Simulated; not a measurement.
# ZnGe2N3: one candidate of a structure search, part 3 of 3

Aim: relax a trial structure of ZnGe2N3 and see where it ends.

DFT PBE, scalar-relativistic, plane waves, PAW. The steps go on from the part before.

### 4 Full relaxation

The end of the coarse run is made exact in the group found at a tolerance of 0.06 Å and reduced to its primitive cell.

Input file input.yaml:

```yaml
crystal:
  lattice:
    - [3.7540687962, 0.0, 0.0]
    - [0.0, 3.7540687962, 0.0]
    - [0.0, 0.0, 9.5954313777]
  atoms:
    - { symbol: Zn, position: [0.0, 0.0, 0.0] }
    - { symbol: Ge, position: [0.0, 0.0, 0.3174827369] }
    - { symbol: Ge, position: [0.0, 0.0, 0.6825172631] }
    - { symbol: "N", position: [0.0, 0.5, 0.0] }
    - { symbol: "N", position: [0.5, 0.0, 0.0] }
    - { symbol: "N", position: [0.0, 0.0, 0.5] }
basis:
  ecutwfc: 420
kpoints:
  mp_grid: { grid: [10, 10, 4] }
hamiltonian:
  xc: pbe
scf:
  occupations: { method: gaussian, width: 0.1 }
output:
  forces: true
  stress: true
  eigenvalues: true
  write_density: true
  write_potential: true
  elf: true
  volumetric_format: npy
relax:
  adjacent_minimum: "off"
  f_tol: 0.01
  max_steps: 80
  cell: { stress_tol: 0.05 }
```

On the command line:

```sh
dft run input.yaml --threads 1 --pin off --max-ram 2560MiB --backend cpu --events-out ev --progress --plain --runs-dir out
```

The program printed:

```text
Warning: RAYON_NUM_THREADS=1 ignored (pool sized by the plan → 1); use --threads N
Engine: dft, x86_64-unknown-linux-gnu
Pseudopotentials: kind: paw
Pseudopotential: Zn, paw, valence charge 12, recommended cutoff 420 eV (normal), Zn.paw
Pseudopotential: Ge, paw, valence charge 14, recommended cutoff 420 eV (normal), Ge.paw
Pseudopotential: N, paw, valence charge 5, recommended cutoff 420 eV (normal), N.paw
Functional definition: PBE
  parameter kappa = 0.804
  parameter beta = 0.06672455060314922
  exchange = pbe_x(kappa = kappa, mu = beta*pi^2/3)
  correlation = pbe_c(beta = beta)
Crystal: 6 atoms, lattice volume = 135.229 Å³
Basis set: ecut = 420 eV, 2625 PW (Γ), exchange–correlation on 54×54×144 points (8 copies of the dense FFT grid, shifted against one another)
Bands: 34, of which v1, the nominal top of the filled ones, is band 28 counted from 1 (27 counted from 0)
Symmetry: 16 space group operations
Space group: P4/mmm (ITA 123), of the structure as read, at distance tolerance 5.1e-5 Å
k-points: 63 of 400
Non-local potential: Zn, projectors of the file, l = 0: 2, l = 1: 2, l = 2: 3, l = 3: 1
Non-local potential: Ge, projectors of the file, l = 0: 2, l = 1: 2, l = 2: 3, l = 3: 1
Non-local potential: N, projectors of the file, l = 0: 2, l = 1: 2, l = 2: 1
PAW form: soft (Blöchl's): semilocal exchange-correlation on the pseudo side does not see the compensation charge
PAW one-centre angular grid: Zn, 590 points (default); XC on 64 Gauss nodes
PAW one-centre angular grid: Ge, 590 points (default); XC on 64 Gauss nodes
PAW one-centre angular grid: N, 110 points (default); XC on 64 Gauss nodes
Initial density: superposition of atomic densities (neutral atoms: chi_scale 0, normalization atom), corrected by the library's trained network
Initial wavefunctions: pseudopotential atomic-orbital guess
Functional: x = pbe(κ = 0.804, μ = 0.2195149727645171), c = pbe(β = 0.06672455060314922)
SCF iter   1: F=—  HF=-13051.342126 eV  |F-HF|=—  |Δ(HF+E_count)|=         —  Δρ=1.14e-2  dr2=2.50e-1  ethr=1.77e-3  ⟨swp⟩=5.8  Hψ=8889  notcnv=0
preconditioner: auto → LDOS  [metal: Δε(μ)=0.004 eV  Ē_g=15.090 eV  σ=0.100 eV  W_gap=0.02  n_scr=26 (ndim 8)  ℏωp=23.7 eV  f_vac=0.147  D(μ)=3.42/eV (n_scr^D=26)  β→1.0]
SCF iter   2: F=—  HF=-13051.327852 eV  |F-HF|=—  |Δ(HF+E_count)|=   1.43e-2  Δρ=9.95e-3  dr2=1.46e-1  ethr=4.54e-4  ⟨swp⟩=2.0  Hψ=3841  notcnv=0  defer=65
SCF iter   3: F=—  HF=-13051.309532 eV  |F-HF|=—  |Δ(HF+E_count)|=   1.83e-2  Δρ=3.69e-3  dr2=1.39e-2  ethr=2.66e-4  ⟨swp⟩=2.0  Hψ=3294  notcnv=0  defer=65
SCF iter   4: F=—  HF=-13051.305616 eV  |F-HF|=—  |Δ(HF+E_count)|=   3.92e-3  Δρ=9.22e-4  dr2=1.21e-3  ethr=2.52e-5  ⟨swp⟩=2.0  Hψ=3491  notcnv=0  defer=64
SCF iter   5: F=—  HF=-13051.305928 eV  |F-HF|=—  |Δ(HF+E_count)|=   3.11e-4  Δρ=9.12e-4  dr2=1.75e-3  ethr=2.19e-6  ⟨swp⟩=2.0  Hψ=3166  notcnv=0  defer=64
SCF iter   6: F=—  HF=-13051.305710 eV  |F-HF|=—  |Δ(HF+E_count)|=   2.17e-4  Δρ=9.86e-5  dr2=1.39e-5  ethr=2.19e-6  ⟨swp⟩=2.0  Hψ=3084  notcnv=0  defer=64
SCF iter   7: F=—  HF=-13051.305627 eV  |F-HF|=—  |Δ(HF+E_count)|=   8.33e-5  Δρ=1.75e-5  dr2=3.40e-7  ethr=2.53e-8  ⟨swp⟩=2.0  Hψ=3144  notcnv=0  defer=64
SCF iter   8: F=-13051.305627 eV  HF=-13051.305627 eV  |F-HF|=4.00e-8  |Δ(HF+E_count)|=   2.73e-7  Δρ=7.93e-6  dr2=4.61e-8  ethr=1.82e-10  ⟨swp⟩=12.0  Hψ=14935  notcnv=0
SCF 1 converged in 8 iterations: F = -13051.305627 eV  dr2 = 4.61e-8
relax step   1: F+E_penalty+E_count = -13051.30562711 eV  Δ(F+E_penalty+E_count) = +0.000e0 eV  max|allowed force component| = 2.698e-2 eV/Å  Δτ_max = 0.0000 Å  P = -0.111 GPa  Ω = 135.229 Å³  (8 SCF iters, dr2 threshold 1.00e-7 eV, accepted)
Crystal: 6 atoms, lattice volume = 135.053 Å³
Initial density: handed on by an earlier stage of this run
Initial wavefunctions: those handed on with the density
iter 1 solved again at ethr=9.87e-8 eV; its pass at ethr=3.10e-3 eV (dr2=5.43e-5 eV) is discarded
SCF iter   1: F=—  HF=-13051.306217 eV  |F-HF|=—  |Δ(HF+E_count)|=         —  Δρ=1.72e-4  dr2=5.82e-5  ethr=9.87e-8  ⟨swp⟩=2.0  Hψ=9789  notcnv=0
preconditioner: auto → LDOS  [metal: Δε(μ)=0.010 eV  Ē_g=15.026 eV  σ=0.100 eV  W_gap=0.05  n_scr=26 (ndim 8)  ℏωp=23.7 eV  f_vac=0.152  D(μ)=3.53/eV (n_scr^D=26)  β→1.0]
SCF iter   2: F=—  HF=-13051.306116 eV  |F-HF|=—  |Δ(HF+E_count)|=   1.01e-4  Δρ=9.65e-5  dr2=9.82e-6  ethr=9.87e-8  ⟨swp⟩=2.0  Hψ=3179  notcnv=0
SCF iter   3: F=—  HF=-13051.306116 eV  |F-HF|=—  |Δ(HF+E_count)|=   3.79e-7  Δρ=5.75e-5  dr2=2.97e-6  ethr=1.79e-8  ⟨swp⟩=2.1  Hψ=3544  notcnv=0
SCF iter   4: F=—  HF=-13051.306115 eV  |F-HF|=—  |Δ(HF+E_count)|=   9.32e-7  Δρ=1.75e-5  dr2=3.78e-7  ethr=5.40e-9  ⟨swp⟩=2.0  Hψ=2837  notcnv=0
SCF iter   5: F=—  HF=-13051.306115 eV  |F-HF|=—  |Δ(HF+E_count)|=   8.42e-8  Δρ=1.71e-5  dr2=6.13e-7  ethr=2.29e-10  ⟨swp⟩=9.8  Hψ=14272  notcnv=0
SCF iter   6: F=-13051.306115 eV  HF=-13051.306115 eV  |F-HF|=7.60e-9  |Δ(HF+E_count)|=   8.67e-8  Δρ=2.27e-6  dr2=3.56e-9  ethr=2.29e-10  ⟨swp⟩=6.0  Hψ=13362  notcnv=0
SCF 2 converged in 6 iterations: F = -13051.306115 eV  dr2 = 3.56e-9
relax step   2: F+E_penalty+E_count = -13051.30611461 eV  Δ(F+E_penalty+E_count) = -4.875e-4 eV  max|allowed force component| = 8.610e-3 eV/Å  Δτ_max = 0.0003 Å  P = -0.067 GPa  Ω = 135.053 Å³  energy of the carried Pulay correction = +2.523e-4 eV  (6 SCF iters, dr2 threshold 1.26e-7 eV, accepted)
Crystal: 6 atoms, lattice volume = 134.917 Å³
iter 1 solved again at ethr=9.26e-7 eV; its pass at ethr=3.10e-3 eV (dr2=5.09e-4 eV) is discarded
SCF iter   1: F=—  HF=-13051.306585 eV  |F-HF|=—  |Δ(HF+E_count)|=         —  Δρ=3.63e-4  dr2=5.20e-4  ethr=9.26e-7  ⟨swp⟩=2.2  Hψ=9812  notcnv=0
preconditioner: auto → LDOS  [metal: Δε(μ)=0.010 eV  Ē_g=15.029 eV  σ=0.100 eV  W_gap=0.05  n_scr=26 (ndim 8)  ℏωp=23.7 eV  f_vac=0.151  D(μ)=3.56/eV (n_scr^D=26)  β→1.0]
SCF iter   2: F=—  HF=-13051.306536 eV  |F-HF|=—  |Δ(HF+E_count)|=   4.88e-5  Δρ=1.85e-4  dr2=5.24e-5  ethr=9.26e-7  ⟨swp⟩=2.2  Hψ=2819  notcnv=0
SCF iter   3: F=—  HF=-13051.306447 eV  |F-HF|=—  |Δ(HF+E_count)|=   8.95e-5  Δρ=1.02e-4  dr2=9.32e-6  ethr=9.53e-8  ⟨swp⟩=2.0  Hψ=3773  notcnv=0
SCF iter   4: F=—  HF=-13051.306444 eV  |F-HF|=—  |Δ(HF+E_count)|=   2.82e-6  Δρ=2.83e-5  dr2=8.70e-7  ethr=1.69e-8  ⟨swp⟩=2.6  Hψ=3944  notcnv=0
SCF iter   5: F=—  HF=-13051.306444 eV  |F-HF|=—  |Δ(HF+E_count)|=   1.39e-8  Δρ=1.66e-5  dr2=2.36e-7  ethr=1.58e-9  ⟨swp⟩=2.0  Hψ=3521  notcnv=0
SCF iter   6: F=—  HF=-13051.306444 eV  |F-HF|=—  |Δ(HF+E_count)|=   3.61e-8  Δρ=5.46e-6  dr2=5.48e-8  ethr=4.30e-10  ⟨swp⟩=2.0  Hψ=3799  notcnv=0
SCF iter   7: F=-13051.306444 eV  HF=-13051.306444 eV  |F-HF|=7.96e-9  |Δ(HF+E_count)|=   5.73e-9  Δρ=1.96e-6  dr2=2.56e-9  ethr=7.60e-11  ⟨swp⟩=7.0  Hψ=11624  notcnv=0
SCF 3 converged in 7 iterations: F = -13051.306444 eV  dr2 = 2.56e-9
relax step   3: F+E_penalty+E_count = -13051.30644398 eV  Δ(F+E_penalty+E_count) = -3.294e-4 eV  max|allowed force component| = 5.637e-3 eV/Å  Δτ_max = 0.0016 Å  P = -0.006 GPa  Ω = 134.917 Å³  energy of the carried Pulay correction = +4.467e-4 eV  (7 SCF iters, dr2 threshold 4.18e-8 eV, accepted)
Initial wavefunctions: pseudopotential atomic-orbital guess (no wavefunctions were taken with the density)
iter 1 solved again at ethr=2.42e-7 eV; its pass at ethr=3.10e-3 eV (dr2=1.33e-4 eV) is discarded
SCF iter   1: F=—  HF=-13051.305647 eV  |F-HF|=—  |Δ(HF+E_count)|=         —  Δρ=6.37e-5  dr2=2.09e-7  ethr=2.42e-7  ⟨swp⟩=2.1  Hψ=13290  notcnv=0
preconditioner: auto → LDOS  [metal: Δε(μ)=0.010 eV  Ē_g=15.030 eV  σ=0.100 eV  W_gap=0.05  n_scr=26 (ndim 8)  ℏωp=23.7 eV  f_vac=0.151  D(μ)=3.54/eV (n_scr^D=26)  β→1.0]
SCF iter   2: F=—  HF=-13051.306014 eV  |F-HF|=—  |Δ(HF+E_count)|=   3.66e-4  Δρ=8.27e-6  dr2=1.28e-7  ethr=3.80e-10  ⟨swp⟩=3.0  Hψ=4185  notcnv=0
SCF iter   3: F=—  HF=-13051.306013 eV  |F-HF|=—  |Δ(HF+E_count)|=   5.40e-7  Δρ=5.04e-6  dr2=2.28e-8  ethr=2.33e-10  ⟨swp⟩=2.0  Hψ=3061  notcnv=0
SCF iter   4: F=—  HF=-13051.306014 eV  |F-HF|=—  |Δ(HF+E_count)|=   4.81e-7  Δρ=4.25e-6  dr2=3.32e-8  ethr=4.14e-11  ⟨swp⟩=2.0  Hψ=3225  notcnv=0
SCF iter   5: F=—  HF=-13051.306014 eV  |F-HF|=—  |Δ(HF+E_count)|=   1.24e-7  Δρ=8.35e-7  dr2=4.44e-10  ethr=4.14e-11  ⟨swp⟩=2.0  Hψ=3170  notcnv=0
SCF iter   6: F=—  HF=-13051.306014 eV  |F-HF|=—  |Δ(HF+E_count)|=   2.86e-8  Δρ=4.54e-7  dr2=2.26e-10  ethr=1.00e-12  ⟨swp⟩=2.0  Hψ=3103  notcnv=0
SCF iter   7: F=-13051.306014 eV  HF=-13051.306014 eV  |F-HF|=1.82e-11  |Δ(HF+E_count)|=  6.51e-10  Δρ=7.73e-8  dr2=1.14e-11  ethr=1.00e-12  ⟨swp⟩=4.4  Hψ=9815  notcnv=0
SCF 4 converged in 7 iterations: F = -13051.306014 eV  dr2 = 1.14e-11
relax step   4: F+E_penalty+E_count = -13051.30601393 eV  Δ(F+E_penalty+E_count) = +4.301e-4 eV  max|allowed force component| = 5.554e-3 eV/Å  Δτ_max = 0.0000 Å  P = -0.010 GPa  Ω = 134.917 Å³  stress off target by 1.01e-2 GPa  SCF on the basis re-selected at this cell (its energy is not comparable with the rows above)  (7 SCF iters)
basis re-selected at this cell: Δ(F+E_penalty+E_count) = +4.301e-4 eV, ΔP = -0.004 GPa vs the last step (what re-selecting the basis moved, of the pressure what is left beyond the Pulay correction that the steps carried, after the strain that the cell walked since its last selection, with what the two solves' SCF thresholds leave and, on support functions, any second-order correction that the steps lacked; it is no measure of the basis error at this ecutwfc). This SCF's stress stands 1.01e-2 GPa from its target on what of the cell is left free (relax.cell.stress_tol is 5.00e-2 GPa) and its largest allowed force component is 5.55e-3 eV/Å (relax.f_tol is 1.00e-2 eV/Å): within both
SCF converged after 7 iterations
Free energy (F): -13051.306014 eV
Harris-Foulkes:  -13051.306014 eV  (|F-HF|=1.82e-11)
Internal energy: -13051.288318 eV  (E = F + TS)
E sigma→0 (E₀):  -13051.297166 eV
Entropy (-TS):   -0.017696 eV (-2.949 meV/atom)
Fermi energy:    3.015323 eV
--- Per-component energies (eV) ---
  E_band       = -532.135984
  E_kinetic    = 719.165632
  E_local      = -8851.249880  (includes V_loc(G=0)·N_el)
  E_nonlocal   = 1579.503296
  E_hartree    = 3733.941099
  E_xc         = -459.255622
  E_vxc        = -396.995684  (∫ρ·V_xc dr)
  E_paw        = -6232.298752  (= ΣΔE_a)
  E_vpaw       = -1050.442097  (= ΣTr[D̂ρ^β])
  E_aug_tail   = 0.000440  (compensation charges beyond the density's cutoff)
  E_ewald      = -3541.094531
  E_smearing   = -0.017696  (= −TS)
  E_closure    = -0.000000  (closes the sum)
  Σ components = -13051.306014   (vs F -13051.306014, Δ=0.00e0)
--- Forces (eV/Å), atoms counted from 1 ---
  atom   1  Zn    -0.00000000     0.00000000     0.00000000
  atom   2  Ge     0.00000000     0.00000000     0.00555425
  atom   3  Ge     0.00000000     0.00000000    -0.00555425
  atom   4  N      0.00000000    -0.00000000     0.00000000
  atom   5  N      0.00000000    -0.00000000     0.00000000
  atom   6  N      0.00000000     0.00000000     0.00000000
  max |Σ_I F_I| component: 3.94e-30 eV/Å
--- Stress (GPa, compression-positive) ---
       -0.010141       0.000000       0.000000
        0.000000      -0.010141       0.000000
        0.000000       0.000000      -0.009663
  P = ⅓ Tr σ = -0.0100 GPa (-0.100 kbar)
--- Band table (eV; the first three rows and the last of 63) ---
  k-point 0: bands = ["-21.5545", "-21.5542", "-21.5451", "-21.5448", "-21.5333", "-21.4745", "-21.3989", "-21.3989", "-21.3886", "-21.3886", "-11.8253", "-11.6284", "-9.5635", "-6.2863", "-3.5815", "-3.4164", "-3.3552", "-3.3552", "-2.3544", "-1.7916", "-0.8892", "-0.6253", "-0.6253", "1.1169", "1.1169", "1.8637", "3.1833", "3.6184", "3.6184", "5.9729", "5.9729", "6.2015", "7.5828", "7.5828"]
  k-point 1: bands = ["-21.5545", "-21.5542", "-21.5451", "-21.5449", "-21.5333", "-21.4745", "-21.3989", "-21.3989", "-21.3886", "-21.3886", "-11.8215", "-11.6329", "-9.5635", "-6.2777", "-3.4852", "-3.4164", "-3.3552", "-3.3552", "-2.6872", "-1.7916", "-0.6247", "-0.6247", "-0.4077", "1.1152", "1.1152", "1.4963", "3.1832", "3.6182", "3.6182", "5.9910", "5.9910", "6.4901", "7.5550", "7.5550"]
  k-point 2: bands = ["-21.5545", "-21.5542", "-21.5451", "-21.5449", "-21.5333", "-21.4746", "-21.3989", "-21.3989", "-21.3886", "-21.3886", "-11.8175", "-11.6376", "-9.5635", "-6.2690", "-3.4164", "-3.3552", "-3.3552", "-3.2616", "-3.0803", "-1.7916", "-0.6242", "-0.6242", "0.2416", "0.9050", "1.1135", "1.1135", "3.1828", "3.6182", "3.6182", "6.0096", "6.0096", "6.8731", "7.5267", "7.5267"]
  k-point 62: bands = ["-21.5499", "-21.5495", "-21.5410", "-21.5408", "-21.5292", "-21.4703", "-21.4014", "-21.4014", "-21.3908", "-21.3908", "-11.5345", "-9.8004", "-9.8004", "-5.5131", "-4.8853", "-4.7528", "-4.0812", "-3.6204", "-3.6204", "-2.3568", "-1.4304", "-0.1112", "-0.1112", "1.0316", "1.5673", "2.6586", "2.6586", "3.0996", "3.0996", "4.7658", "5.3844", "5.3844", "5.6908", "7.3931"]
--- Relaxed structure (3 steps of the walk, 3 accepted, 1 SCFs on fresh bases) ---
  F+E_penalty+E_count = -13051.30601393 eV   max|allowed force component| = 5.554e-3 eV/Å   (the final SCF, on the basis selected at the relaxed cell)
  cell:  # Å, volume = 134.9172 Å³
    - [3.7473727361559703, -5.282234301745626e-35, 0.0]
    - [-5.282234301745626e-35, 3.7473727361559703, 0.0]
    - [0.0, 0.0, 9.607566892739067]
  atoms:
    - { symbol: Zn, position: [-4.801256367718456e-37, -4.6968812292897936e-38, 0.0] }
    - { symbol: Ge, position: [6.6121650194557435e-37, 1.6125958887228293e-37, 0.3176196199004525] }
    - { symbol: Ge, position: [6.6121650194557435e-37, 1.6439084302514278e-37, 0.6823803800995475] }
    - { symbol: N, position: [-1.4821269656870004e-36, 0.5, 0.0] }
    - { symbol: N, position: [0.5, -1.2211891196153485e-37, 0.0] }
    - { symbol: N, position: [7.191447037734817e-37, 6.575633721005712e-38, 0.5] }
```

Wall time 45 s (1 thread of Intel Xeon 6975P-C (Granite Rapids), shared host); peak memory 0.6 GiB.

The steps of the relaxation:

```
step  E - E(step 1) (eV/cell)  largest force component (eV/Å)  pressure (GPa)  volume (Å³)
   1                   0.0000                          0.0270           -0.11       135.23
   2                  -0.0005                          0.0086           -0.07       135.05
   3                  -0.0008                          0.0056           -0.01       134.92
   4                  -0.0004                          0.0056           -0.01       134.92
```

Step 1 is the start. Step 4 repeats the geometry before it on a plane-wave basis chosen anew for that cell, so its energy need not be comparable with the rows above.

|  | before | after | change |
| --- | --- | --- | --- |
| a (Å) | 3.754 | 3.747 | -0.2 % |
| b (Å) | 3.754 | 3.747 | -0.2 % |
| c (Å) | 9.595 | 9.608 | +0.1 % |
| volume (Å³/atom) | 22.54 | 22.49 | -0.2 % |
| shortest distance (Å) | 1.751 | 1.752 | +0.1 % |
| space group (0.01 Å) | P4/mmm | P4/mmm | same |

Forces and stress were held to the start's 16 operations: a distortion of lower symmetry was not tested.

Density in a lattice plane of the grid's cell (edges 3.75 and 9.61 Å, at 0.000 of the third edge), which holds Zn and Ge and N.

Values in e/Å³, 12 rows by 6 columns:
```
 0.65  0.29  0.34  0.69  0.34  0.29
 0.09  0.09  0.05  0.04  0.05  0.09
 2.06  0.55  0.11  0.04  0.11  0.55
42.15  1.75  0.14  0.05  0.14  1.75
 1.32  0.54  0.09  0.03  0.09  0.54
 3.64  1.36  0.12  0.03  0.12  1.36
 1.32  0.54  0.09  0.03  0.09  0.54
42.15  1.75  0.14  0.05  0.14  1.75
 2.06  0.55  0.11  0.04  0.11  0.55
 0.09  0.09  0.05  0.04  0.05  0.09
 0.65  0.29  0.34  0.69  0.34  0.29
45.50  1.91  1.63  3.57  1.63  1.91
```
Columns run along the first of these edges and rows up along the second, over one cell in 6 and 12 even steps from the bottom left corner. Atoms in the plane (fractional): Zn at (1.00, 0.00), Ge at (0.00, 0.32), Ge at (0.00, 0.68), N at (0.50, 0.00), N at (0.00, 0.50).

ELF in the same plane.

Values, 12 rows by 6 columns:
```
0.18 0.17 0.63 0.87 0.63 0.17
0.29 0.19 0.07 0.11 0.07 0.19
0.42 0.57 0.57 0.10 0.57 0.57
0.15 0.26 0.43 0.12 0.43 0.26
0.65 0.56 0.27 0.03 0.27 0.56
0.06 0.79 0.45 0.02 0.45 0.79
0.65 0.56 0.27 0.03 0.27 0.56
0.15 0.26 0.43 0.12 0.43 0.26
0.42 0.57 0.57 0.10 0.57 0.57
0.29 0.19 0.07 0.11 0.07 0.19
0.18 0.17 0.63 0.87 0.63 0.17
0.00 0.09 0.79 0.09 0.79 0.09
```
Columns run along the first of these edges and rows up along the second, over one cell in 6 and 12 even steps from the bottom left corner. Atoms in the plane (fractional): Zn at (1.00, 0.00), Ge at (0.00, 0.32), Ge at (0.00, 0.68), N at (0.50, 0.00), N at (0.00, 0.50).

Both are smooth fields of the valence electrons: close to the nuclei they are not physical.

Outside the cores ELF peaks at 0.88 beside N, off the lines to its neighbours, 0.6 Å from N; 0.83 in the shell around N, 0.7 Å from N; 0.70 beside Ge, off the lines to its neighbours, 1.2 Å from Ge.

### 5 Variant: pseudopotentials.kind nc, pseudopotentials.accuracy standard, occupations.method tetrahedron, ecutwfc left out, width left out

Input file input.yaml:

```yaml
crystal:
  lattice:
    - [3.7473727362, 0.0, 0.0]
    - [0.0, 3.7473727362, 0.0]
    - [0.0, 0.0, 9.6075668927]
  atoms:
    - { symbol: Zn, position: [0.0, 0.0, 0.0] }
    - { symbol: Ge, position: [0.0, 0.0, 0.3176196199] }
    - { symbol: Ge, position: [0.0, 0.0, 0.6823803801] }
    - { symbol: "N", position: [0.0, 0.5, 0.0] }
    - { symbol: "N", position: [0.5, 0.0, 0.0] }
    - { symbol: "N", position: [0.0, 0.0, 0.5] }
kpoints:
  mp_grid: { grid: [10, 10, 4] }
hamiltonian:
  xc: pbe
  pseudopotentials: { kind: nc, accuracy: standard }
scf:
  occupations: { method: tetrahedron }
output:
  forces: true
  eigenvalues: true
  stress: true
```

On the command line:

```sh
dft run input.yaml --threads 1 --pin off --max-ram 2560MiB --backend cpu --events-out ev --progress --plain --runs-dir out
```

The program printed, cut to the lines that bear on the results:

```text
Warning: output.forces, output.stress, relax.cell or npt_langevin: where a Kohn–Sham band that disperses or a degenerate level is filled in part under the method tetrahedron, the forces or the stress that this run publishes need not agree with its energy (scf.occupations.method in the [...]
Warning: RAYON_NUM_THREADS=1 ignored (pool sized by the plan → 1); use --threads N
[...]
Pseudopotentials: kind: nc
[...]
Fermi energy:    3.790486 eV
[...]
--- Forces (eV/Å), atoms counted from 1 ---
  atom   1  Zn     0.00000000     0.00000000     0.00000000
  atom   2  Ge     0.00000000     0.00000000    -0.08895510
  atom   3  Ge     0.00000000     0.00000000     0.08895510
  atom   4  N      0.00000000     0.00000000     0.00000000
  atom   5  N      0.00000000     0.00000000     0.00000000
  atom   6  N      0.00000000     0.00000000     0.00000000
[...]
--- Stress (GPa, compression-positive) ---
        0.094873       0.000000       0.000000
        0.000000       0.094873       0.000000
        0.000000       0.000000       0.295370
  P = ⅓ Tr σ = 0.1617 GPa (1.617 kbar)
--- Band table (eV; the first three rows and the last of 63) ---
[...]
```

Run time: 43 s. Hardware: 1 thread of Intel Xeon 6975P-C (Granite Rapids), shared host; peak memory 1.1 GiB.

| run | ending | energy change | pressure (GPa) | gap (eV) | force (eV/Å) | cycles | time |
| --- | --- | --- | --- | --- | --- | --- | --- |
| step 4 | converged | - | 0.0 | 0.00 | 0.01 | - | 45 s |
| variant | converged | not comparable | 0.2 | 0.00 | 0.09 | 14 | 43 s |

After a change of potentials the difference of the totals has no physical meaning; the largest force goes from 0.01 to 0.09 eV/Å. The smearing and cutoff changed too.

### 6 Outcome

What follows sums up all 3 parts. Changes of volume or cell count from the first structure of part 1.

| quantity | value |
| --- | --- |
| symmetry at the end (tolerance 0.05 Å) | space group P4/mmm (No. 123) |
| conventional cell | a = 3.747 Å, b = 3.747 Å, c = 9.608 Å, α = 90.00°, β = 90.00°, γ = 90.00° |
| volume | 22.49 Å³/atom |
| energy over the elements (uncorrected; H, N, O, F and Cl as molecules) | +1.62 eV/atom |
| gap on the mesh | none (metal) |

What this shows: The space group P4/mmm (No. 123) is kept, and the volume per atom grows by 41.6 % from the first guess. The formation energy is positive, so the separate elements lie lower. No finished test with a distortion of lower symmetry is shown, so the end may be a saddle point. The final runs have no spin polarisation, so no magnetic state was tried and one may lie lower. Where forces pass 15 eV/Å atoms stand far too close, the PAW spheres overlap strongly and those numbers are rough.
